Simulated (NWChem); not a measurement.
Species: mesitylene (C₉H₁₂); SMILES Cc1cc(C)cc(C)c1

```xyz
21

C     -0.5603    -2.8586    -0.0114
C     -0.2719    -1.3837     0.0118
C     -1.3130    -0.4505    -0.0067
C     -1.0630     0.9254    -0.0134
C     -2.1958     1.9128     0.0090
C      0.2658     1.3604    -0.0063
C      1.3324     0.4562     0.0120
C      2.7540     0.9433    -0.0112
C      1.0444    -0.9121     0.0255
H      0.2325    -3.4334     0.4894
H     -1.5154    -3.0920     0.4816
H     -0.6286    -3.2315    -1.0475
H     -2.3487    -0.8053    -0.0115
H     -2.4866     2.1573     1.0448
H     -3.0890     1.5154    -0.4950
H     -1.9182     2.8573    -0.4817
H      0.4762     2.4349    -0.0106
H      2.8547     1.9213     0.4821
H      3.4318     0.2364     0.4893
H      3.1138     1.0622    -1.0473
H      1.8695    -1.6315     0.0465
```
Atoms are numbered in this order, from 1.

Computed with NWChem. Pople sets run with spherical d functions. Structure relaxed at the PBE0/def2-SVP level. No frequency run checked for a minimum. Level: PBE/6-31G* with SMD (1 M gas to 1 M solution), gas-phase geometry.

### Question
Order these by “solvation free energy (kcal/mol)”, lowest first: N,N-dimethylformamide; diethyl ether; 1,4-dioxane; water.

### Answer
diethyl ether (-6.5), N,N-dimethylformamide (-5.1), 1,4-dioxane (-3.6), water (0.2)
